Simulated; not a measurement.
**C2H4Si: interaction energy of a dimer with the counterpoise correction, by script**

How strongly do two molecules of C2H4Si bind, and how much of that is basis error? The task is the interaction energy of a dimer with the counterpoise correction, for C2H4Si. SMILES: C#C[SiH3].

All numbers are computed with an electronic-structure code, driven from Python. Level of theory: MP2/def2-SVPD.

### Step 1. The system

Bond lengths: C1–C2 1.227 Å, C2–Si3 1.866 Å, C1–H4 1.004 Å, Si3–H5 1.476 Å, Si3–H6 1.490 Å, Si3–H7 1.546 Å. Angles: C1–C2–Si3 178.0°, C2–C1–H4 177.2°, C2–Si3–H5 111.5°, C2–Si3–H6 111.5°, C2–Si3–H7 109.4°, H5–Si3–H6 109.9°, H5–Si3–H7 107.7°, H6–Si3–H7 106.6°.

The script holds or builds the structure itself.

### Step 2. The code

dimer.py

```python
import dft as az

FIRST = [
    ("C", (-0.5924, -1.9301, 0.1909)),
    ("C", (-0.269, -0.752, 0.0724)),
    ("Si", (0.2866, 1.0208, -0.1055)),
    ("H", (-0.9001, -2.8826, 0.2695)),
    ("H", (-0.0858, 1.5741, -1.4224)),
    ("H", (-0.2659, 1.8784, 0.9806)),
    ("H", (1.8263, 1.0914, 0.0144)),
]
SECOND = [
    ("C", (1.4136, -3.8411, 1.5311)),
    ("C", (2.2514, -4.2847, 0.7516)),
    ("Si", (3.494, -5.0179, -0.4322)),
    ("H", (0.7402, -3.4337, 2.1546)),
    ("H", (3.4181, -4.3776, -1.7601)),
    ("H", (4.8818, -4.9187, 0.1012)),
    ("H", (3.1985, -6.5237, -0.6202)),
]

def energy(atoms, ghosts=()):
    molecule = az.Crystal.molecule()
    for symbol, xyz in atoms:
        molecule = molecule.atom(symbol, xyz)
    calc = (
        molecule.calculation()
        .basis(gaussian="def2-SVPD")
        .correlation("mp2")
    )
    deck = calc.input()
    if ghosts:
        deck = deck.set(az.key.basis.gaussian.ghost_atoms, [{"symbol": s, "position_ang": list(xyz)} for s, xyz in ghosts])
    return az.Session.from_dict(deck).plan().execute().report["free_energy_ev"]

both = energy(FIRST + SECOND)
alone = energy(FIRST) + energy(SECOND)
ghosted = energy(FIRST, SECOND) + energy(SECOND, FIRST)
print(f"dimer {both:.6f} eV")
print(f"interaction, uncorrected   {23.060548 * (both - alone):8.3f} kcal/mol")
print(f"interaction, counterpoise  {23.060548 * (both - ghosted):8.3f} kcal/mol")
print(f"basis-set superposition    {23.060548 * (alone - ghosted):8.3f} kcal/mol")
```

### Step 3. Running it

On the command line:

```bash
python dimer.py
```

The program printed:

```text
dimer -19981.441230 eV
interaction, uncorrected     -1.405 kcal/mol
interaction, counterpoise     0.132 kcal/mol
basis-set superposition       1.537 kcal/mol
```

Run time: 30 s. Hardware: 1 thread of Intel Xeon Platinum 8259CL at 2.50GHz (Skylake/Cascade Lake), shared host; peak memory 0.56 GiB.

### Step 4. The runs side by side

From the records of these 5 runs:

```
run   system  ghost atoms  energy (eV)  iterations in all  CPU time (s)
  1  C4H8Si2      not set  -19981.4412                 14            12
  2   C2H4Si      not set   -9990.6901                 11           1.5
  3   C2H4Si      not set   -9990.6902                 11           1.5
  4   C2H4Si  a list of 7   -9990.7231                 11             7
  5   C2H4Si  a list of 7   -9990.7239                 11           6.8
```

Totals carry meaning only in balanced differences at one level of theory.

### Step 5. Results

| quantity | value |
| --- | --- |
| interaction energy, uncorrected | -1.405 kcal/mol |
| interaction energy, counterpoise | 0.132 kcal/mol |
| runs compared | 5 |

What this shows: Uncorrected it is -1.405 kcal/mol, with the counterpoise correction 0.132 kcal/mol; the difference, 1.537 kcal/mol, is the superposition error. The sign changes with the correction, so this basis doesn't settle it. The dimer is a generated trial pose of unrelaxed monomers, not a minimum, so the figure is no binding energy, and the basis set is small.
